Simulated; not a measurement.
**BIr under changes of volume**

One of the cells (10.240 Å³/atom); the others are scaled copies at fixed shape and fractional positions:

```
B Ir
1.0
     2.73593    0.00000    0.00000
     0.00000    2.73593    0.00000
     0.00000    0.00000    2.73593
B Ir
1 1
Direct
  0.50000 0.50000 0.50000
  0.00000 0.00000 0.00000
```

The cell was built by a generator and needn't be a form met in nature.

* Program: an electronic-structure code
* Functional: PBE
* Potentials or basis: built-in PAW
* Cutoff: 420 eV (not typed: the program's choice for these potentials)
* k mesh: 10 × 10 × 10
* Occupations: fermi-dirac, width 0.05 eV
* Spin: no spin polarisation

```tsv
volume (Å³/atom)	energy over the lowest point (meV/atom)	pressure (GPa)
9.625	44.68	24.6
9.830	19.22	15.5
10.035	4.71	7.4
10.240	0.00	0.1
10.444	4.05	-6.4
10.649	?	?
10.854	34.77	-17.3
```

Question: What does the run at 10.649 Å³/atom give?

Answer: Energy over the lowest point 15.90 meV/atom; pressure -12.2 GPa.

Worked out: A Birch-Murnaghan fit of order 3 (a polynomial in V^(-2/3)) to the other rows has its minimum at 10.24 Å³/atom with B0 = V·E''(V) = 341 GPa and B' = 4.6. It gives 15.90 meV/atom at 10.649 Å³/atom, against the run's 15.90, and -dE/dV = -12.1 GPa, against -12.2.

Energies are extrapolated to zero smearing.

Run times: 7 timed runs behind this (PBE single point; inputs of 2 atoms) took 0.86 to 1.2 s of wall time each (median 1.1 s), on one thread of Intel Xeon at 2.3 GHz. Launch command: `dft run input.yaml --threads 1 --pin off --max-ram 3584MiB --backend cpu --events-out ev --progress --plain --runs-dir out`. The hosts were shared with other jobs. The program was a development build.
